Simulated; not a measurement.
# Ta3Si2: one candidate structure

Aim: relax Ta3Si2 from this start, A-type sesquioxide type (P-3m1, No. 164), and see where it ends.

Computed with an electronic-structure code (DFT PBE, scalar-relativistic, plane waves, PAW, unless a step's input says otherwise).

## 1. The structure to begin with

Symmetry: P-3m1, No. 164, trigonal system. The conventional cell has a = 3.869 Å, b = 3.869 Å, c = 6.020 Å, α = 90.00°, β = 90.00°, γ = 120.00°. Ta (site symmetry -3m) has 6 Si at 2.68 Å as nearest neighbours. Ta (site symmetry 3m) has 4 Si at 2.33 to 2.41 Å as nearest neighbours. Around Si (site symmetry 3m) lie 7 Ta at 2.33 to 2.68 Å.

Structure file:

```
Ta Si
1.0
     3.86914    0.00000    0.00000
    -1.93457    3.35077    0.00000
     0.00000    0.00000    6.01975
Ta Si
3 2
Direct
  0.00000 0.00000 0.00000
  0.33333 0.66667 0.64500
  0.66667 0.33333 0.35500
  0.33333 0.66667 0.24500
  0.66667 0.33333 0.75500
```

## 2. Probe: one point at the start

input.yaml reads:

```yaml
crystal:
  lattice:
    - [3.8691387085, 0.0, 0.0]
    - [-1.9345693543, 3.3507724124, 0.0]
    - [0.0, 0.0, 6.019751341]
  atoms:
    - { symbol: Ta, position: [0.0, 0.0, 0.0] }
    - { symbol: Ta, position: [0.3333333333, 0.6666666667, 0.645] }
    - { symbol: Ta, position: [0.6666666667, 0.3333333333, 0.355] }
    - { symbol: Si, position: [0.3333333333, 0.6666666667, 0.245] }
    - { symbol: Si, position: [0.6666666667, 0.3333333333, 0.755] }
basis:
  ecutwfc: 420
kpoints:
  mp_grid: { grid: [6, 6, 4] }
hamiltonian:
  xc: pbe
scf:
  occupations: { method: gaussian, width: 0.1 }
  lower_state_search: "off"
output:
  forces: true
  stress: true
  eigenvalues: true
```

Started as:

```sh
> dft run input.yaml --threads 1 --pin off --max-ram 2560MiB --backend cpu --events-out ev --progress --plain --runs-dir out
```

Log (excerpt; [...] marks lines left out):

```text
Warning: RAYON_NUM_THREADS=1 ignored (pool sized by the plan → 1); use --threads N
[...]
Pseudopotentials: kind: paw
Pseudopotential: Ta, paw, valence charge 13, recommended cutoff 420 eV (normal), Ta.paw
Pseudopotential: Si, paw, valence charge 4, recommended cutoff 420 eV (normal), Si.paw
Functional definition: PBE
[...]
Crystal: 5 atoms, lattice volume = 78.044 Å³
Basis set: ecut = 420 eV, 1533 PW (Γ), exchange–correlation on 54×54×90 points (8 copies of the dense FFT grid, shifted against one another)
Bands: 29, of which v1, the nominal top of the filled ones, is band 24 counted from 1 (23 counted from 0)
Symmetry: 12 space group operations
Space group: P-3m1 (ITA 164), of the structure as read, at distance tolerance 4.3e-5 Å
[...]
SCF converged after 6 iterations
Free energy (F): -31066.353571 eV
[...]
E sigma→0 (E₀):  -31066.347545 eV
Entropy (-TS):   -0.012051 eV (-2.410 meV/atom)
Fermi energy:    17.137258 eV
[...]
--- Forces (eV/Å), atoms counted from 1 ---
  atom   1  Ta     0.00000000     0.00000000     0.00000000
  atom   2  Ta     0.00000000    -0.00000000     0.66474126
  atom   3  Ta    -0.00000000     0.00000000    -0.66474126
  atom   4  Si    -0.00000000    -0.00000000    -4.08580998
  atom   5  Si     0.00000000     0.00000000     4.08580998
[...]
--- Stress (GPa, compression-positive) ---
       38.829569      -0.000000       0.000000
       -0.000000      38.829569       0.000000
        0.000000      -0.000000      37.807030
  P = ⅓ Tr σ = 38.4887 GPa (384.887 kbar)
--- Band table (eV; the first three rows and the last of 24) ---
[...]
```

Run time: 3.1 s. Hardware: 1 thread of Arm Neoverse V2, shared host; peak memory 0.34 GiB.

Read-out: pressure 38.5 GPa, largest force 4.09 eV/Å, gap on this mesh none (metal). With stress or forces this large, a rough relaxation on a coarse mesh goes ahead of the careful one.

(Continued in part 2 of 3.)
